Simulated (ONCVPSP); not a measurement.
# An ONCV potential for selenium, from input to tests

Do these settings give a usable potential? It is generated, then checked for transferability, scattering, ghosts and hardness.

The numbers are computed with ONCVPSP 4.0.1.1 (patched build) (PBE, scalar-relativistic, spin-unpolarised reference atom).

## 1. Settings

Typed settings, in words:

- element: selenium (Se, Z = 34)
- type: optimised norm-conserving Vanderbilt (ONCV)
- frozen core: [Ne]
- valence charge: 24
- reference configuration: 3s2 3p6 3d10 4s2 4p4
- partial waves: 3s+4s: rc 1.05 bohr, ncon 4, nbas 9, qcut 9.2 1/bohr, 2 projectors; 3p+4p: rc 1.00 bohr, ncon 4, nbas 7, qcut 15.8 1/bohr, 3 projectors, debl 1 Ha; 3d: rc 0.70 bohr, ncon 4, nbas 8, qcut 25.8 1/bohr, 2 projectors, debl 1.7 Ha
- local potential: polynomial inside 0.60 bohr (lpopt 5, dvloc0 6 Ha)
- core correction: not asked for

The nodes and maxima of the atom's own shells, from an earlier all-electron run, set the scale for the radii.

All-electron outer shells of the reference configuration (PBE, scalar-relativistic, ld1.x):

```tsv
shell	level (eV)	outermost node (bohr)	outermost maximum (bohr)
2s	-1607.20	0.06	0.17
2p	-1413.61	–	0.13
3s	-213.51	0.24	0.50
3p	-152.98	0.21	0.50
3d	-53.12	–	0.45
4s	-17.29	0.70	1.51
4p	-6.51	0.74	1.82
```

## 2. The generation run

Se.dat

```
# ATOM AND REFERENCE CONFIGURATION
# atsym  z   nc   nv     iexc    psfile
  Se 34.00    3    5        4      upf
#
#   n    l    f
    1    0    2.00
    2    0    2.00
    2    1    6.00
    3    0    2.00
    3    1    6.00
    3    2   10.00
    4    0    2.00
    4    1    4.00
#
# PSEUDOPOTENTIAL AND OPTIMIZATION
# lmax
    2
#
#   l,   rc,      ep,       ncon, nbas, qcut
    0    1.05    0.00    4    9    9.20
    1    1.00    0.00    4    7   15.80
    2    0.70    0.00    4    8   25.80
#
# LOCAL POTENTIAL
# lloc, lpopt,  rc(5),   dvloc0
    4    5    0.60    6.00
#
# VANDERBILT-KLEINMAN-BYLANDER PROJECTORs
# l, nproj, debl
    0    2    0.60
    1    3    1.00
    2    2    1.70
#
# MODEL CORE CHARGE
# icmod, fcfact, rcfact
    0    0.00    0.00
#
# LOG DERIVATIVE ANALYSIS
# epsh1, epsh2, depsh
   -9.00    5.00    0.04
#
# OUTPUT GRID
# rlmax, drl
    6.00    0.01
#
# TEST CONFIGURATIONS
# ncnf
    4
# nvcnf
#   n    l    f
    5
    3    0    2.00
    3    1    6.00
    3    2   10.00
    4    0    2.00
    4    1    3.00
#
    5
    3    0    2.00
    3    1    6.00
    3    2   10.00
    4    0    2.00
    4    1    2.00
#
    5
    3    0    2.00
    3    1    6.00
    3    2   10.00
    4    0    2.00
    4    1    1.00
#
    5
    3    0    2.00
    3    1    6.00
    3    2   10.00
    4    0    0.00
    4    1    6.00
#
```

Command:

```sh
oncvpsp.x < Se.dat > Se.out
```

Output in Se.out (without the consistency checks and plot data):

```text
ONCVPSP  (Optimized Norm-Conservinng Vanderbilt PSeudopotential)
scalar-relativistic version 4.0.1.1, modified

#   n    l    f        energy (Ha)
    1    0    2.00    -4.5955541E+02
    2    0    2.00    -5.9063462E+01
    2    1    6.00    -5.1949331E+01
    3    0    2.00    -7.8464607E+00
    3    1    6.00    -5.6219110E+00
    3    2   10.00    -1.9523039E+00
    4    0    2.00    -6.3530042E-01
    4    1    4.00    -2.3929200E-01

Reference configufation results
  iterations    24
  all-electron total energy (Ha)   -2.42996348D+03

Begin loop to  construct optimized pseudo wave functions
and semi-local pseudopoentials for all angular momenta

Calculating optimized projector #   1

 for l=   0

    Fraction of norm inside rc  0.972466
    Optimizing pswf for qcut=   9.21 a_B^-1,  ecut=  42.45 Ha
    Residual kinetic energy error=  5.14D-05 Ha

    Energy error per electron        Cutoff
         Ha          eV             Ha
         0.01000     0.27211       20.20
         0.00100     0.02721       25.13
         0.00010     0.00272       31.21
         0.00001     0.00027      193.07

Calculating optimized projector #   2

 for l=   0

    Fraction of norm inside rc  0.095050
    Optimizing pswf for qcut=   9.21 a_B^-1,  ecut=  42.45 Ha
    Residual kinetic energy error=  2.25D-04 Ha

    Energy error per electron        Cutoff
         Ha          eV             Ha
         0.01000     0.27211       16.88
         0.00100     0.02721       23.79
         0.00010     0.00272       67.07
         0.00001     0.00027      254.45

   Wellstate for l =  1  n =  5
     eigenvalue =   0.7607
     asymptotic potential =   1.2607
     half-point radius =  4.0595

Calculating optimized projector #   1

 for l=   1

    Fraction of norm inside rc  0.943632
    Optimizing pswf for qcut=  15.79 a_B^-1,  ecut= 124.67 Ha
    Residual kinetic energy error=  4.46D-08 Ha

    Energy error per electron        Cutoff
         Ha          eV             Ha
         0.01000     0.27211       59.59
         0.00100     0.02721       75.14
         0.00010     0.00272       88.81
         0.00001     0.00027      100.36

Calculating optimized projector #   2

 for l=   1

    Fraction of norm inside rc  0.040086
    Optimizing pswf for qcut=  15.79 a_B^-1,  ecut= 124.67 Ha
    Residual kinetic energy error=  4.55D-09 Ha

    Energy error per electron        Cutoff
         Ha          eV             Ha
         0.01000     0.27211       42.83
         0.00100     0.02721       59.85
         0.00010     0.00272       75.15
         0.00001     0.00027       88.40

Calculating optimized projector #   3

 for l=   1

    Fraction of norm inside rc  0.028606
    Optimizing pswf for qcut=  15.79 a_B^-1,  ecut= 124.67 Ha
    Residual kinetic energy error=  3.24D-09 Ha

    Energy error per electron        Cutoff
         Ha          eV             Ha
         0.01000     0.27211       40.61
         0.00100     0.02721       57.68
         0.00010     0.00272       73.22
         0.00001     0.00027       86.68

WARNING wellstate: negative energy specified for n= 4 l=  2
WARNING scattering state with energy  0.25000000
WARNING will be used for the first projector

   Wellstate for l =  2  n =  4
     eigenvalue =   0.2500
     asymptotic potential =   0.7500
     half-point radius =  6.1574

Calculating optimized projector #   1

 for l=   2

    Fraction of norm inside rc  0.667341
    Optimizing pswf for qcut=  25.77 a_B^-1,  ecut= 332.05 Ha
    Residual kinetic energy error=  5.31D-08 Ha

    Energy error per electron        Cutoff
         Ha          eV             Ha
         0.01000     0.27211      193.16
         0.00100     0.02721      232.23
         0.00010     0.00272      262.79
         0.00001     0.00027      288.69

Calculating optimized projector #   2

 for l=   2

    Fraction of norm inside rc  0.013454
    Optimizing pswf for qcut=  25.77 a_B^-1,  ecut= 332.05 Ha
    Residual kinetic energy error=  2.54D-09 Ha

    Energy error per electron        Cutoff
         Ha          eV             Ha
         0.01000     0.27211      121.50
         0.00100     0.02721      174.53
         0.00010     0.00272      216.91
         0.00001     0.00027      252.53

Construct Vanderbilt / Kleinmman-Bylander projectors

B matrix Hermiticity error, ll=   0
   1   2    1.6692E-03

  Orthonormal projector coefficients  2.0819E+01  3.4474E+00

B matrix Hermiticity error, ll=   1
   1   2    8.8904E-04
   1   3   -8.5995E-04
   2   3    3.8719E-05

  Orthonormal projector coefficients  1.1743E+01  2.1316E+00  4.2727E-01

B matrix Hermiticity error, ll=   2
   1   2    2.1399E-04

  Orthonormal projector coefficients -3.5644E+01 -8.5553E+00

Pseudoatom total energy -373.604302

Diagnostic tests using Vanderbilt-Kleinman-Bylander pseudopotentials
  1 or more projectors used as specified by nproj input data

   l    rcore       rmatch      e in        delta e   norm test  slope test

   0   1.0546711   1.0866932  -7.8464607   0.0000200   1.0003684   1.0003265
   0   1.0546711   1.0866932  -0.6353004   0.0000193   1.0000691   1.0000516

   1   1.0053869   1.0359126  -5.6219110   0.0000538   1.0003180   1.0003280
   1   1.0053869   1.0359126  -0.2392920   0.0000329   1.0001437   1.0000933
   1   1.0053869   1.0359126   0.7607080   0.0003103   1.0004945   1.0004945

   2   0.7021896   0.7235095  -1.9523039  -0.0000760   1.0003009   1.0003263
   2   0.7021896   0.7235095   0.2500000  -0.0000977   1.0005869   1.0005869

 Testing for bound ghosts
   n   l    E NL Schr. Eq   E Basis Diag.   E Cutoff

   1   0       -7.846441       -7.846438    315.71
   2   0       -0.635281       -0.545947    315.71

   2   1       -5.621857       -5.621850    301.08
   3   1       -0.239259        0.013585    301.08

   3   2       -1.952380       -1.938793    698.34

 Testing for highly-localized positive-energy ghosts
       l    <radius>/rc     E Basis Diag.   E Cutoff

Test configuration 0

   n   l     f        eae           eps        diff
   1   0  2.0000 -459.55540933
   2   0  2.0000  -59.06346228
   2   1  6.0000  -51.94933099
   3   0  2.0000   -7.84646070   -7.84644070    2.00D-05
   3   1  6.0000   -5.62191104   -5.62185726    5.38D-05
   3   2 10.0000   -1.95230395   -1.95237998   -7.60D-05
   4   0  2.0000   -0.63530042   -0.63528110    1.93D-05
   4   1  4.0000   -0.23929200   -0.23925913    3.29D-05

    Total energies and differences
      AE_ref= -2.42996348D+03  AE_tst= -2.42996348D+03  dif=  0.00D+00
      PS_ref= -3.73604302D+02  PS_tst= -3.73604302D+02  dif=  5.12D-12
      PSP excitation error= -5.12D-12

Test configuration 1

   n   l     f        eae           eps        diff
   1   0  2.0000 -459.94626711
   2   0  2.0000  -59.45124352
   2   1  6.0000  -52.33751397
   3   0  2.0000   -8.23244357   -8.23241607    2.75D-05
   3   1  6.0000   -6.00783338   -6.00767015    1.63D-04
   3   2 10.0000   -2.33760164   -2.33762397   -2.23D-05
   4   0  2.0000   -0.98705246   -0.98702248    3.00D-05
   4   1  3.0000   -0.56618812   -0.56613406    5.41D-05

    Total energies and differences
      AE_ref= -2.42996348D+03  AE_tst= -2.42956493D+03  dif=  3.99D-01
      PS_ref= -3.73604302D+02  PS_tst= -3.73205731D+02  dif=  3.99D-01
      PSP excitation error= -2.08D-05

Test configuration 2

   n   l     f        eae           eps        diff
   1   0  2.0000 -460.40626776
   2   0  2.0000  -59.90500246
   2   1  6.0000  -52.79205652
   3   0  2.0000   -8.68249154   -8.68251580   -2.43D-05
   3   1  6.0000   -6.45771085   -6.45737108    3.40D-04
   3   2 10.0000   -2.78616712   -2.78614107    2.61D-05
   4   0  2.0000   -1.38307407   -1.38303630    3.78D-05
   4   1  2.0000   -0.93578866   -0.93570381    8.49D-05

    Total energies and differences
      AE_ref= -2.42996348D+03  AE_tst= -2.42881713D+03  dif=  1.15D+00
      PS_ref= -3.73604302D+02  PS_tst= -3.72457890D+02  dif=  1.15D+00
      PSP excitation error= -6.89D-05

Test configuration 3

   n   l     f        eae           eps        diff
   1   0  2.0000 -460.92534538
   2   0  2.0000  -60.41417354
   2   1  6.0000  -53.30244946
   3   0  2.0000   -9.18567668   -9.18582074   -1.44D-04
   3   1  6.0000   -6.96057891   -6.95997969    5.99D-04
   3   2 10.0000   -3.28692252   -3.28685114    7.14D-05
   4   0  2.0000   -1.81255605   -1.81251002    4.60D-05
   4   1  1.0000   -1.33821102   -1.33807659    1.34D-04

    Total energies and differences
      AE_ref= -2.42996348D+03  AE_tst= -2.42768273D+03  dif=  2.28D+00
      PS_ref= -3.73604302D+02  PS_tst= -3.71323418D+02  dif=  2.28D+00
      PSP excitation error= -1.38D-04

Test configuration 4

   n   l     f        eae           eps        diff
   1   0  2.0000 -459.67448254
   2   0  2.0000  -59.17923187
   2   1  6.0000  -52.06468695
   3   0  2.0000   -7.96410373   -7.96508754   -9.84D-04
   3   1  6.0000   -5.73894412   -5.73961541   -6.71D-04
   3   2 10.0000   -2.06668231   -2.06797703   -1.29D-03
   4   1  6.0000   -0.28319086   -0.28316749    2.34D-05

    Total energies and differences
      AE_ref= -2.42996348D+03  AE_tst= -2.42915630D+03  dif=  8.07D-01
      PS_ref= -3.73604302D+02  PS_tst= -3.72797043D+02  dif=  8.07D-01
      PSP excitation error= -8.53D-05
```

Run time: 5.3 s. Hardware: 1 thread of Neoverse-V1, shared host.

The projector energies used in the d channel were -1.952, 0.250 Ha; the program set a typed value aside.

All-electron and pseudo partial waves u(r) = r·R(r), from the program's wave files:

```csv
r (bohr),3d AE,3d PS,3p AE,3p PS
0.053,0.0520,0.0169,-0.5063,0.0452
0.105,0.2386,0.1170,-0.7559,0.1701
0.158,0.4993,0.3350,-0.5131,0.3609
0.210,0.7504,0.6247,-0.0431,0.5844
0.262,0.9570,0.9133,0.4488,0.8149
0.315,1.1082,1.1361,0.8634,1.0291
0.368,1.2014,1.2586,1.1555,1.2008
0.420,1.2445,1.2949,1.3271,1.3158
0.473,1.2489,1.2780,1.4033,1.3743
0.525,1.2248,1.2363,1.4055,1.3782
0.578,1.1805,1.1829,1.3571,1.3379
0.630,1.1240,1.1240,1.2773,1.2658
0.683,1.0587,1.0583,1.1772,1.1712
0.735,0.9906,0.9903,1.0704,1.0675
0.788,0.9201,0.9198,0.9601,0.9587
0.840,0.8517,0.8514,0.8548,0.8542
0.893,0.7839,0.7837,0.7535,0.7532
0.945,0.7204,0.7202,0.6616,0.6614
0.998,0.6591,0.6590,0.5764,0.5762
1.050,0.6028,0.6026,0.5013,0.5011
1.102,0.5502,0.5501,0.4344,0.4342
1.155,0.5006,0.5005,0.3741,0.3740
1.208,0.4549,0.4547,0.3214,0.3213
1.260,0.4136,0.4135,0.2763,0.2762
1.313,0.3751,0.3750,0.2363,0.2362
1.365,0.3405,0.3404,0.2023,0.2022
```

## 3. The configuration tests of the same run

Energies count from the reference configuration 3s2 3p6 3d10 4s2 4p4; the error is all-electron less pseudo.

```csv
valence configuration,charge,ΔE all-electron (eV),error AE − PS (meV)
3s2 3p6 3d10 4s2 4p3,+1,10.845,-0.6
3s2 3p6 3d10 4s2 4p2,+2,31.194,-1.9
3s2 3p6 3d10 4s2 4p1,+3,62.062,-3.8
3s2 3p6 3d10 4s0 4p6,0,21.964,-2.3
```

## 4. Does it scatter like the atom?

Taken from the files of the generation run. The phase is arctan(r·R′/R) of the radial function R, unwrapped, with energies in Ha. A pole is an energy at which the radial function vanishes at the test radius. The pseudo phase is shifted by a multiple of π to meet the all-electron one at the reference energy. Levels narrower than the energy grid can be missing from the poles. The last column is the largest difference on the grid between −0.5 and +0.5 Ha.

| channel | radius (bohr) | reference (Ha) | poles AE | poles PS | window around the reference with phases within 0.05 rad (Ha) | largest difference near zero (rad) |
| --- | --- | --- | --- | --- | --- | --- |
| s | 1.07 | -0.64 | -7.25 | -7.25 | the whole range | 0.000 |
| p | 1.02 | -0.24 | -4.64 | -4.64 | the whole range | 0.000 |
| d | 0.71 | -1.95 | 2.85 | 2.85 | the whole range | 0.000 |

Phases (rad) along the scan:

```csv
E (Ha),s AE,s PS,p AE,p PS
-8.96,0.455,0.454,1.054,1.054
-8.24,-0.987,-0.987,0.923,0.924
-7.52,-1.494,-1.494,0.638,0.638
-6.80,-1.653,-1.653,-0.119,-0.119
-6.08,-1.739,-1.739,-1.033,-1.033
-5.36,-1.801,-1.801,-1.406,-1.406
-4.64,-1.856,-1.856,-1.571,-1.571
-3.92,-1.912,-1.913,-1.670,-1.670
-3.20,-1.976,-1.976,-1.742,-1.742
-2.48,-2.055,-2.055,-1.806,-1.805
-1.76,-2.158,-2.159,-1.868,-1.868
-1.04,-2.305,-2.305,-1.936,-1.936
-0.32,-2.522,-2.522,-2.017,-2.017
0.40,-2.844,-2.844,-2.122,-2.122
1.12,-3.260,-3.261,-2.267,-2.266
1.84,-3.661,-3.664,-2.479,-2.478
2.56,-3.956,-3.960,-2.791,-2.791
3.28,-4.153,-4.157,-3.200,-3.200
4.00,-4.284,-4.289,-3.605,-3.605
4.72,-4.377,-4.382,-3.910,-3.910
```

## 5. Plane-wave cutoff and ghosts

Read off the output, the cutoffs (Ha) at which the residual kinetic energy of the hardest occupied pseudo-wave falls to 1 and 0.1 mHa per electron: 232 Ha and 263 Ha.

The program's own ghost test: no bound ghost flagged; no localised positive-energy state flagged.

Cutoff (Ha) at which the first wave of each channel reaches a given error (Ha per electron):

```csv
error,s,p,d
1.0e-02,20.2,59.6,193.2
3.2e-03,22.6,67.6,213.0
1.0e-03,25.1,75.1,232.2
3.2e-04,27.2,82.2,247.6
1.0e-04,31.2,88.8,262.8
3.2e-05,79.5,94.8,276.0
1.0e-05,193.1,100.4,288.7
```

## 6. Summary of results

```
                                                quantity                               value
  cutoffs for 1 and 0.1 mHa per electron, occupied waves                   232 Ha and 263 Ha
                                            bound ghosts                          none found
                                          GHOST(+) flags                  none at low energy
                            largest test error (AE − PS)  -3.8 meV, for 3s2 3p6 3d10 4s2 4p1
largest phase difference near zero energy, channels read                           0.000 rad
                 projector energies reset by the program                 d: -1.952, 0.250 Ha
```

What this shows: By total energies transferability is very good: the largest error is 3.8 meV on 62.1 eV, for 3s2 3p6 3d10 4s2 4p1. It counts as very hard, with 232 Ha needed at the looser tolerance. At the looser tolerance the 3d wave is the slowest; 3p needs 75 Ha. It is free of bound ghosts as far as tested. Near zero energy the phases of the channels with partial waves agree within 0.001 rad. These are tests on the free atom; a crystal test is still owed.
